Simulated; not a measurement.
# CH6BNO: molecular dynamics

Purpose: to follow the molecule's vibrations and see whether its bonds hold. The start is relaxed first. Runs: 250 steps of 1 fs under a Nosé-Hoover thermostat at 300 K; 250 steps of 0.25 fs under a Langevin thermostat at 1000 K. SMILES of the start: CB(N)O.

All numbers below are computed with an electronic-structure code (RKS BHLYP-D4/STO-3G).

### 1 The starting structure

Bond lengths: B1–O2 1.410 Å, O2–H3 1.010 Å, B1–N4 1.550 Å, N4–H5 1.060 Å, N4–H6 1.060 Å, B1–C7 1.600 Å, C7–H8 1.110 Å, C7–H9 1.110 Å, C7–H10 1.110 Å. Angles: B1–O2–H3 109.5°, O2–B1–N4 120.0°, O2–B1–C7 120.0°, N4–B1–C7 120.0°, B1–N4–H5 120.0°, B1–N4–H6 120.0°, H5–N4–H6 120.0°, B1–C7–H8 109.5°, B1–C7–H9 109.5°, B1–C7–H10 109.5°, H8–C7–H9 109.4°, H8–C7–H10 109.4°, H9–C7–H10 109.4°.

Structure file:

```xyz
10

B     0.0000    0.0000    0.0000
O     0.0000    0.0000    1.4100
H    -0.9095   -0.2814    1.7471
N     1.3423    0.0000   -0.7750
H     1.8089   -0.9179   -1.0268
H     1.7937    0.9179   -1.0532
C    -1.3856    0.0000   -0.8000
H    -1.9458   -0.9305   -0.5708
H    -1.9898    0.8797   -0.4946
H    -1.1839    0.0508   -1.8903
```

### 2 Relaxing the start

File input.yaml:

```yaml
crystal:
  periodic: [false, false, false]
  atoms:
    - { symbol: B, position_ang: [0.0, 0.0, 0.0] }
    - { symbol: O, position_ang: [0.0, 0.0, 1.41] }
    - { symbol: H, position_ang: [-0.9095, -0.2814, 1.7471] }
    - { symbol: "N", position_ang: [1.3423, 0.0, -0.775] }
    - { symbol: H, position_ang: [1.8089, -0.9179, -1.0268] }
    - { symbol: H, position_ang: [1.7937, 0.9179, -1.0532] }
    - { symbol: C, position_ang: [-1.3856, 0.0, -0.8] }
    - { symbol: H, position_ang: [-1.9458, -0.9305, -0.5708] }
    - { symbol: H, position_ang: [-1.9898, 0.8797, -0.4946] }
    - { symbol: H, position_ang: [-1.1839, 0.0508, -1.8903] }
basis:
  gaussian: { orbitals: STO-3G }
hamiltonian:
  xc: { name: BHLYP }
  dispersion: d4
relax:
  f_tol: 0.02
  max_steps: 40
output:
  orbitals: {}
```

Launch:

```sh
$ dft run input.yaml --threads 1 --pin off --max-ram 2048MiB --backend cpu --events-out ev --progress --plain --runs-dir out
```

Output, shortened:

```text
Warning: RAYON_NUM_THREADS=1 ignored (pool sized by the plan → 1); use --threads N
[...]
Functional definition: BHLYP
[...]
388 factors; integrals over basis functions are off by at most 1.8e-5 eV
[...]
mean field -5276.97087055 eV, -193.9251026333 hartree, gradient 2.3e-5 eV, S^2 0.000000; 0 other end points of the search recorded, 0 dependent functions left out
[...]
reference -5276.97099875 eV, -193.9251073448 hartree; 16, 16 occupied and 10, 10 virtual orbitals, 388 factors
relax step   1: F+E_penalty+E_count = -5277.11926370 eV  Δ(F+E_penalty+E_count) = +0.000e0 eV  max|allowed force component| = 2.446e0 eV/Å  Δτ_max = 0.0000 Å  (22 SCF iters, accepted)
[...]
relax step   3: F+E_penalty+E_count = -5277.66491809 eV  Δ(F+E_penalty+E_count) = -1.750e-1 eV  max|allowed force component| = 1.807e0 eV/Å  Δτ_max = 0.1529 Å  (25 SCF iters, accepted)
[...]
relax step   5: F+E_penalty+E_count = -5278.15328328 eV  Δ(F+E_penalty+E_count) = -2.819e-1 eV  max|allowed force component| = 1.759e0 eV/Å  Δτ_max = 0.2000 Å  (25 SCF iters, accepted)
[...]
relax step   7: F+E_penalty+E_count = -5278.65446688 eV  Δ(F+E_penalty+E_count) = -2.159e-1 eV  max|allowed force component| = 2.124e0 eV/Å  Δτ_max = 0.2000 Å  (25 SCF iters, accepted)
[...]
relax step   9: F+E_penalty+E_count = -5278.80852276 eV  Δ(F+E_penalty+E_count) = -1.243e-2 eV  max|allowed force component| = 2.138e-1 eV/Å  Δτ_max = 0.0958 Å  (24 SCF iters, accepted)
[...]
relax step  11: F+E_penalty+E_count = -5278.81027654 eV  Δ(F+E_penalty+E_count) = -2.377e-4 eV  max|allowed force component| = 1.859e-2 eV/Å  Δτ_max = 0.0232 Å  (25 SCF iters, accepted)
389 factors; integrals over basis functions are off by at most 8.4e-5 eV
[...]
mean field -5278.65910441 eV, -193.9871440833 hartree, gradient 1.6e-5 eV, S^2 0.000000; 1 other end points of the search recorded, 0 dependent functions left out
[...]
reference -5278.65922961 eV, -193.9871486846 hartree; 16, 16 occupied and 10, 10 virtual orbitals, 389 factors
Total energy: -5278.81040175 eV, -193.9927041581 hartree
Atom 0 at     0.021986    -0.125390    -0.033245 Å, force    -0.001499    -0.014093     0.006892 eV/Å
Atom 1 at     0.090507    -0.470274     1.292665 Å, force    -0.014772     0.012776     0.000320 eV/Å
Atom 2 at    -0.836533    -0.533124     1.658321 Å, force     0.018585    -0.002525    -0.015545 eV/Å
Atom 3 at     1.241982     0.013272    -0.703957 Å, force    -0.003099     0.000393    -0.002484 eV/Å
Atom 4 at     2.151558    -0.124356    -0.249890 Å, force     0.001251     0.000160     0.001567 eV/Å
Atom 5 at     1.318599     0.266355    -1.693606 Å, force    -0.003645    -0.003109     0.005521 eV/Å
Atom 6 at    -1.351977     0.121787    -0.791737 Å, force    -0.002509     0.014178     0.000292 eV/Å
Atom 7 at    -2.092925    -0.641098    -0.547951 Å, force     0.002711    -0.004954    -0.001362 eV/Å
Atom 8 at    -1.784022     1.084448    -0.510310 Å, force     0.002304    -0.004046    -0.001030 eV/Å
Atom 9 at    -1.228875     0.126981    -1.873890 Å, force     0.000674     0.001219     0.005829 eV/Å
Dipole moment:    -0.016602     0.034321    -0.095587 e Å
```

Wall time 20 s (1 thread of Arm Neoverse V2, shared host); peak memory 0.13 GiB.

Step by step:

```csv
step,energy from step 1 (eV),largest force component (eV/Å)
1,0.0000,2.4455
2,-0.3707,3.0985
3,-0.5457,1.8065
4,-0.7521,1.4523
5,-1.0340,1.7585
6,-1.3193,1.2993
7,-1.5352,2.1238
8,-1.6768,0.2275
9,-1.6893,0.2138
10,-1.6908,0.0505
11,-1.6910,0.0186
```

Step 1 is the start.

After: Bond lengths: B1–O2 1.372 Å, O2–H3 0.999 Å, B1–N4 1.399 Å, N4–H5 1.026 Å, N4–H6 1.024 Å, B1–C7 1.589 Å, C7–H8 1.091 Å, C7–H9 1.092 Å, C7–H10 1.089 Å. Angles: B1–O2–H3 108.9°, O2–B1–N4 116.4°, O2–B1–C7 122.9°, N4–B1–C7 120.7°, B1–N4–H5 123.2°, B1–N4–H6 123.6°, H5–N4–H6 113.2°, B1–C7–H8 111.8°, B1–C7–H9 110.9°, B1–C7–H10 112.2°, H8–C7–H9 106.9°, H8–C7–H10 107.6°, H9–C7–H10 107.3°.

### 3 Run 1

250 steps of 1 fs under a Nosé-Hoover thermostat at 300 K, from the relaxed start. H is given a mass of 3.016 u.

File input.yaml:

```yaml
crystal:
  periodic: [false, false, false]
  atoms:
    - { symbol: B, position_ang: [0.021986, -0.12539, -0.033245] }
    - { symbol: O, position_ang: [0.090507, -0.470274, 1.292665] }
    - { symbol: H, position_ang: [-0.836533, -0.533124, 1.658321] }
    - { symbol: "N", position_ang: [1.241982, 0.013272, -0.703957] }
    - { symbol: H, position_ang: [2.151558, -0.124356, -0.24989] }
    - { symbol: H, position_ang: [1.318599, 0.266355, -1.693606] }
    - { symbol: C, position_ang: [-1.351977, 0.121787, -0.791737] }
    - { symbol: H, position_ang: [-2.092925, -0.641098, -0.547951] }
    - { symbol: H, position_ang: [-1.784022, 1.084448, -0.51031] }
    - { symbol: H, position_ang: [-1.228875, 0.126981, -1.87389] }
basis:
  gaussian: { orbitals: STO-3G }
hamiltonian:
  xc: { name: BHLYP }
  dispersion: d4
md:
  timestep: 1.0
  n_steps: 250
  ensemble: nvt_nose_hoover
  temperature: 300.0
  initial_velocities: maxwell_boltzmann
  seed: 785549
  nose_hoover: { tau: 300.0, chain_length: 5 }
  masses: [{ species: H, mass: 3.016 }]
```

Launch:

```sh
$ dft run input.yaml --threads 1 --pin off --max-ram 2048MiB --backend cpu --events-out ev --progress --plain --runs-dir out
```

Output, shortened:

```text
Warning: RAYON_NUM_THREADS=1 ignored (pool sized by the plan → 1); use --threads N
[...]
[... 1 set-up line as earlier in the session ...]
[...]
393 factors; integrals over basis functions are off by at most 1.6e-5 eV
[...]
mean field -5278.65914156 eV, -193.9871454488 hartree, gradient 1.1e-5 eV, S^2 0.000000; 0 other end points of the search recorded, 0 dependent functions left out
[...]
reference -5278.65926613 eV, -193.9871500265 hartree; 16, 16 occupied and 10, 10 virtual orbitals, 393 factors
md step     0: t =     0.00 fs  T =   300.0 K  F+E_penalty+E_count = -5278.81031371 eV  E_kin = 0.310224 eV  conserved = -5278.50008971 eV  (21 SCF iters)
[...]
md step    18: t =    18.00 fs  T =    89.8 K  F+E_penalty+E_count = -5278.58704534 eV  E_kin = 0.092861 eV  conserved = -5278.49438784 eV  (26 SCF iters, 3 dispersion substeps)
[...]
md step    36: t =    36.00 fs  T =   207.4 K  F+E_penalty+E_count = -5278.71169906 eV  E_kin = 0.214451 eV  conserved = -5278.49827482 eV  (25 SCF iters, 3 dispersion substeps)
[...]
md step    54: t =    54.00 fs  T =    91.0 K  F+E_penalty+E_count = -5278.58672739 eV  E_kin = 0.094074 eV  conserved = -5278.49514421 eV  (26 SCF iters, 3 dispersion substeps)
[...]
md step    70: t =    70.00 fs  T =   146.9 K  F+E_penalty+E_count = -5278.64244581 eV  E_kin = 0.151916 eV  conserved = -5278.49479718 eV  (26 SCF iters, 3 dispersion substeps)
md step    71: t =    71.00 fs  T =   173.9 K  F+E_penalty+E_count = -5278.67161132 eV  E_kin = 0.179825 eV  conserved = -5278.49617600 eV  (26 SCF iters, 3 dispersion substeps)
```

### 4 The output, continued: dynamics from the start

The log, continued, shortened:

```text
md step    72: t =    72.00 fs  T =   207.8 K  F+E_penalty+E_count = -5278.70839518 eV  E_kin = 0.214891 eV  conserved = -5278.49804000 eV  (25 SCF iters, 3 dispersion substeps)
[...]
md step    95: t =    95.00 fs  T =   211.3 K  F+E_penalty+E_count = -5278.70934394 eV  E_kin = 0.218492 eV  conserved = -5278.49851051 eV  (26 SCF iters, 3 dispersion substeps)
[...]
md step   118: t =   118.00 fs  T =   153.7 K  F+E_penalty+E_count = -5278.64342727 eV  E_kin = 0.158888 eV  conserved = -5278.49698179 eV  (26 SCF iters, 3 dispersion substeps)
[...]
md step   141: t =   141.00 fs  T =   195.7 K  F+E_penalty+E_count = -5278.68075310 eV  E_kin = 0.202325 eV  conserved = -5278.49607337 eV  (26 SCF iters, 3 dispersion substeps)
[...]
md step   163: t =   163.00 fs  T =   103.8 K  F+E_penalty+E_count = -5278.57799383 eV  E_kin = 0.107302 eV  conserved = -5278.49447329 eV  (26 SCF iters, 3 dispersion substeps)
md step   164: t =   164.00 fs  T =    93.2 K  F+E_penalty+E_count = -5278.56643808 eV  E_kin = 0.096347 eV  conserved = -5278.49405577 eV  (26 SCF iters, 3 dispersion substeps)
```

### 5 The log goes on: dynamics from the start

Output, continued, shortened:

```text
md step   165: t =   165.00 fs  T =   117.8 K  F+E_penalty+E_count = -5278.59308839 eV  E_kin = 0.121865 eV  conserved = -5278.49538666 eV  (26 SCF iters, 3 dispersion substeps)
[...]
md step   183: t =   183.00 fs  T =   215.3 K  F+E_penalty+E_count = -5278.68917583 eV  E_kin = 0.222611 eV  conserved = -5278.49742881 eV  (26 SCF iters, 3 dispersion substeps)
[...]
md step   201: t =   201.00 fs  T =   109.3 K  F+E_penalty+E_count = -5278.57058392 eV  E_kin = 0.113044 eV  conserved = -5278.49449139 eV  (27 SCF iters, 3 dispersion substeps)
[...]
md step   219: t =   219.00 fs  T =   264.4 K  F+E_penalty+E_count = -5278.72758949 eV  E_kin = 0.273408 eV  conserved = -5278.49923608 eV  (26 SCF iters, 3 dispersion substeps)
[...]
Atom 0 at     0.023374    -0.106658    -0.011732 Å, force     0.304016     0.085616    -1.170298 eV/Å
Atom 1 at     0.131920    -0.260992     1.338092 Å, force    -1.650035     0.339593     0.617692 eV/Å
Atom 2 at    -0.816817    -0.098765     1.678229 Å, force     1.154682    -0.353002     0.121066 eV/Å
Atom 3 at     1.236729    -0.148483    -0.733846 Å, force    -0.889940    -0.036055    -0.357676 eV/Å
Atom 4 at     2.110603    -0.453888    -0.321200 Å, force     0.624643    -0.060625     0.488098 eV/Å
Atom 5 at     1.294291    -0.144362    -1.758166 Å, force    -0.193459     0.045063     0.027104 eV/Å
Atom 6 at    -1.364306     0.121757    -0.800592 Å, force    -1.270706    -2.076939     1.664492 eV/Å
Atom 7 at    -1.406960    -0.524595    -1.684817 Å, force     0.137352     0.481846    -0.056150 eV/Å
Atom 8 at    -2.297333    -0.166742    -0.202283 Å, force     1.807207     0.503747    -0.718124 eV/Å
Atom 9 at    -1.507147     1.141581    -1.073096 Å, force    -0.023759     1.070755    -0.616204 eV/Å
Dipole moment:    -0.036775    -0.039511    -0.110033 e Å
```

Run time: 4.9 min. Hardware: 1 thread of Arm Neoverse V2, shared host; peak memory 0.083 GiB.

### 6 Frames and traces

The trajectory, every 18 steps (energies from step 0):

```csv
time (fs),T (K),potential energy change (meV/atom),conserved energy change (meV/atom)
0.0,300,0.0,0.00
18.0,90,22.3,0.57
36.0,207,9.9,0.18
54.0,91,22.4,0.49
72.0,208,10.2,0.20
90.0,115,20.3,0.46
108.0,202,11.4,0.22
126.0,139,18.4,0.34
144.0,213,11.2,0.33
162.0,143,18.9,0.35
180.0,188,14.8,0.35
198.0,143,20.1,0.31
216.0,162,19.2,0.58
234.0,213,14.3,0.16
250.0,187,18.1,0.48
```

time (fs), T (K) and a bar:
```
      0.0        300 ##############################
     11.0         88 
     22.0        160 ##########
     33.0        146 ########
     43.0        216 ##################
     54.0         91 
     65.0        227 ####################
     76.0        134 #######
     87.0        153 #########
     98.0        147 ########
    109.0        222 ###################
    120.0        105 ##
    130.0        153 #########
    141.0        196 ###############
    152.0        165 ###########
    163.0        104 ##
    174.0        240 #####################
    185.0        161 ##########
    196.0        159 ##########
    207.0        156 ##########
    217.0        203 ################
    228.0        136 #######
    239.0        197 ###############
    250.0        187 ##############
```

Maxima of the velocity power spectrum (cm⁻¹, relative height; resolution about 270 cm⁻¹): 430 (72), 700 (29), 1070 (32), 2300 (100).

### 7 Frames from the trajectory

Positions (Å) and forces (eV/Å):

```xyz
10
time_fs=31.0 T=175 dE=0.1330
B     0.044   -0.136   -0.056   -0.681    0.191    0.012
O     0.046   -0.418    1.274    1.597   -0.188    0.160
H    -0.860   -0.525    1.627   -1.083   -0.008    0.171
N     1.269    0.028   -0.699    0.311   -0.182   -0.794
H     2.172   -0.215   -0.272   -0.082    0.112   -0.013
H     1.321    0.138   -1.727    0.089    0.007    0.561
C    -1.343    0.104   -0.789   -0.548    0.284    2.728
H    -2.009   -0.753   -0.618    0.104    0.279   -0.305
H    -1.813    0.976   -0.272    0.197   -0.751   -0.659
H    -1.286    0.325   -1.813    0.097    0.255   -1.860
10
time_fs=62.0 T=128 dE=0.1867
B     0.009   -0.069   -0.028    0.586   -0.627    0.172
O     0.114   -0.435    1.300   -1.039    0.447    0.112
H    -0.813   -0.397    1.715    0.841   -0.082   -0.376
N     1.243   -0.076   -0.725   -0.140    0.259    0.759
H     2.146   -0.151   -0.214   -0.591   -0.029   -0.481
H     1.345    0.199   -1.707    0.057    0.021   -0.026
C    -1.368    0.134   -0.797   -1.172    0.219    3.092
H    -1.893   -0.820   -0.846   -0.045   -0.098   -0.154
H    -2.098    0.862   -0.342    1.167   -0.890   -0.295
H    -1.182    0.464   -1.757    0.336    0.780   -2.803
10
time_fs=94.0 T=204 dE=0.1078
B     0.026   -0.171   -0.015   -1.014    0.459   -0.303
O     0.118   -0.355    1.345    0.014   -0.213   -0.436
H    -0.804   -0.390    1.713   -0.235   -0.056    0.182
N     1.216   -0.067   -0.723   -0.365   -0.018   -0.433
H     2.119   -0.251   -0.313    0.908   -0.022    0.330
H     1.254    0.220   -1.705    0.068   -0.156   -0.057
C    -1.355    0.099   -0.829    0.579    0.945    1.868
H    -1.908   -0.780   -1.108   -0.160   -0.635   -0.189
H    -2.024    0.718   -0.198    0.259   -0.402   -0.471
H    -1.134    0.677   -1.712   -0.054    0.097   -0.491
10
time_fs=125.0 T=175 dE=0.1451
B     0.032   -0.057   -0.017    0.672   -0.405   -0.090
O     0.073   -0.374    1.324    0.705    0.319   -0.673
H    -0.861   -0.394    1.640   -0.673    0.074    0.454
N     1.232   -0.101   -0.744   -0.123    0.168    1.074
H     2.154   -0.185   -0.295   -0.086   -0.168   -0.241
H     1.252   -0.057   -1.758    0.190    0.228   -0.493
C    -1.327    0.146   -0.784    0.448    0.960   -0.579
H    -1.625   -0.835   -1.087   -0.602   -0.751   -0.640
H    -2.083    0.514   -0.119   -0.728    0.314    0.436
H    -1.304    0.820   -1.669    0.196   -0.738    0.753
10
time_fs=156.0 T=114 dE=0.2192
B     0.019   -0.146   -0.056   -0.496    0.362    0.592
O     0.109   -0.326    1.306   -0.758    0.059    0.373
H    -0.805   -0.191    1.734    0.900   -0.324   -0.614
N     1.264   -0.071   -0.715   -0.120   -0.368   -0.606
H     2.125   -0.424   -0.275   -0.115    0.266    0.106
H     1.394    0.068   -1.732   -0.292   -0.153    0.421
C    -1.403    0.091   -0.775    2.656    1.281   -2.229
H    -1.741   -0.781   -1.325    0.061   -0.098   -0.295
H    -2.181    0.373   -0.130   -1.277    0.479    1.432
H    -1.249    0.956   -1.497   -0.559   -1.505    0.819
10
time_fs=188.0 T=203 dE=0.1362
B     0.006   -0.078   -0.015    0.292   -0.451   -0.532
O     0.114   -0.288    1.323    0.832    0.022    0.177
H    -0.763   -0.366    1.762   -0.770    0.161    0.146
N     1.218   -0.206   -0.738    0.230    0.560    0.196
H     2.145   -0.169   -0.270   -0.560   -0.210   -0.195
H     1.293    0.015   -1.740   -0.086    0.001    0.166
C    -1.364    0.138   -0.798    1.455    0.199   -1.445
H    -1.528   -0.740   -1.444   -0.005    0.600   -0.019
H    -2.197    0.197   -0.152   -1.295    0.214    1.027
H    -1.337    1.066   -1.420   -0.093   -1.094    0.478
10
time_fs=219.0 T=264 dE=0.0827
B     0.022   -0.149   -0.013    0.304    0.051    0.852
O     0.094   -0.268    1.366    0.336    0.001   -0.958
H    -0.833   -0.181    1.708   -0.391   -0.025    0.297
N     1.197   -0.155   -0.751    0.439   -0.153    0.154
H     2.147   -0.244   -0.385    0.107   -0.069    0.203
H     1.174   -0.069   -1.763    0.072    0.051   -0.513
C    -1.308    0.105   -0.807   -0.955   -0.545    0.274
H    -1.485   -0.623   -1.617    0.262    0.583    0.249
H    -2.174    0.041   -0.142   -0.012    0.079   -0.164
H    -1.283    1.117   -1.202   -0.162    0.026   -0.395
10
time_fs=250.0 T=187 dE=0.1810
B     0.023   -0.107   -0.012    0.304    0.086   -1.170
O     0.132   -0.261    1.338   -1.650    0.340    0.618
H    -0.817   -0.099    1.678    1.155   -0.353    0.121
N     1.237   -0.148   -0.734   -0.890   -0.036   -0.358
H     2.111   -0.454   -0.321    0.625   -0.061    0.488
H     1.294   -0.144   -1.758   -0.194    0.045    0.027
C    -1.364    0.122   -0.801   -1.271   -2.077    1.665
H    -1.407   -0.525   -1.685    0.137    0.482   -0.056
H    -2.297   -0.167   -0.202    1.807    0.504   -0.718
H    -1.507    1.142   -1.073   -0.024    1.071   -0.616
```

On run 1: Against a set 300 K the second half averages 172 K with a spread of 42 K; 17 meV/atom has gone into potential energy, and a thermostat that acts over some 300 fs has not made it up in 250 fs. The conserved energy strays from its start by at most 0.69 meV/atom, 4.0 % of the mean kinetic energy, fair for a step of 1 fs. The bonding pattern survives the run.

### 8 Run 2

250 steps of 0.25 fs under a Langevin thermostat at 1000 K, starting from the last frame of an earlier run, with new velocities.

File input.yaml:

```yaml
crystal:
  periodic: [false, false, false]
  atoms:
    - { symbol: B, position_ang: [0.023374, -0.106658, -0.011732] }
    - { symbol: O, position_ang: [0.13192, -0.260992, 1.338092] }
    - { symbol: H, position_ang: [-0.816817, -0.098765, 1.678229] }
    - { symbol: "N", position_ang: [1.236729, -0.148483, -0.733846] }
    - { symbol: H, position_ang: [2.110603, -0.453888, -0.3212] }
    - { symbol: H, position_ang: [1.294291, -0.144362, -1.758166] }
    - { symbol: C, position_ang: [-1.364306, 0.121757, -0.800592] }
    - { symbol: H, position_ang: [-1.40696, -0.524595, -1.684817] }
    - { symbol: H, position_ang: [-2.297333, -0.166742, -0.202283] }
    - { symbol: H, position_ang: [-1.507147, 1.141581, -1.073096] }
basis:
  gaussian: { orbitals: STO-3G }
hamiltonian:
  xc: { name: BHLYP }
  dispersion: d4
md:
  timestep: 0.25
  n_steps: 250
  ensemble: nvt_langevin
  temperature: 1000.0
  initial_velocities: maxwell_boltzmann
  seed: 939870
  friction: 0.001
```

Launch:

```sh
$ dft run input.yaml --threads 1 --pin off --max-ram 2048MiB --backend cpu --events-out ev --progress --plain --runs-dir out
```

Output, shortened:

```text
Warning: RAYON_NUM_THREADS=1 ignored (pool sized by the plan → 1); use --threads N
[...]
[... 1 set-up line as earlier in the session ...]
[...]
393 factors; integrals over basis functions are off by at most 2.1e-5 eV
[...]
mean field -5278.47850405 eV, -193.9805071425 hartree, gradient 1.1e-5 eV, S^2 0.000000; 0 other end points of the search recorded, 0 dependent functions left out
[...]
reference -5278.47862732 eV, -193.9805116726 hartree; 16, 16 occupied and 10, 10 virtual orbitals, 393 factors
md step     0: t =     0.00 fs  T =   900.0 K  F+E_penalty+E_count = -5278.62934917 eV  E_kin = 1.163340 eV  (21 SCF iters)
[...]
md step    18: t =     4.50 fs  T =   521.9 K  F+E_penalty+E_count = -5278.13340557 eV  E_kin = 0.674577 eV  (26 SCF iters, 3 dispersion substeps)
[...]
md step    36: t =     9.00 fs  T =   501.7 K  F+E_penalty+E_count = -5278.06230468 eV  E_kin = 0.648559 eV  (27 SCF iters, 3 dispersion substeps)
[...]
md step    54: t =    13.50 fs  T =   559.8 K  F+E_penalty+E_count = -5278.04268863 eV  E_kin = 0.723605 eV  (27 SCF iters, 3 dispersion substeps)
[...]
md step    72: t =    18.00 fs  T =   555.5 K  F+E_penalty+E_count = -5278.06274873 eV  E_kin = 0.717983 eV  (27 SCF iters, 3 dispersion substeps)
md step    73: t =    18.25 fs  T =   544.5 K  F+E_penalty+E_count = -5278.05493599 eV  E_kin = 0.703846 eV  (27 SCF iters, 3 dispersion substeps)
md step    74: t =    18.50 fs  T =   534.9 K  F+E_penalty+E_count = -5278.05016309 eV  E_kin = 0.691436 eV  (27 SCF iters, 3 dispersion substeps)
```

### 9 The log goes on: dynamics from the last frame of an earlier run

The log, continued, shortened:

```text
md step    75: t =    18.75 fs  T =   529.3 K  F+E_penalty+E_count = -5278.04921919 eV  E_kin = 0.684214 eV  (27 SCF iters, 3 dispersion substeps)
[...]
md step    99: t =    24.75 fs  T =   603.2 K  F+E_penalty+E_count = -5278.19674055 eV  E_kin = 0.779743 eV  (27 SCF iters, 3 dispersion substeps)
[...]
md step   123: t =    30.75 fs  T =   612.8 K  F+E_penalty+E_count = -5278.23911328 eV  E_kin = 0.792104 eV  (25 SCF iters, 3 dispersion substeps)
[...]
md step   147: t =    36.75 fs  T =   713.7 K  F+E_penalty+E_count = -5278.35957931 eV  E_kin = 0.922498 eV  (28 SCF iters, 3 dispersion substeps)
[...]
md step   171: t =    42.75 fs  T =   626.0 K  F+E_penalty+E_count = -5278.15766595 eV  E_kin = 0.809128 eV  (22 SCF iters, 3 dispersion substeps)
md step   172: t =    43.00 fs  T =   626.1 K  F+E_penalty+E_count = -5278.16109833 eV  E_kin = 0.809319 eV  (26 SCF iters, 3 dispersion substeps)
md step   173: t =    43.25 fs  T =   622.2 K  F+E_penalty+E_count = -5278.16409660 eV  E_kin = 0.804214 eV  (26 SCF iters, 3 dispersion substeps)
```

[end of part 1 of 2]
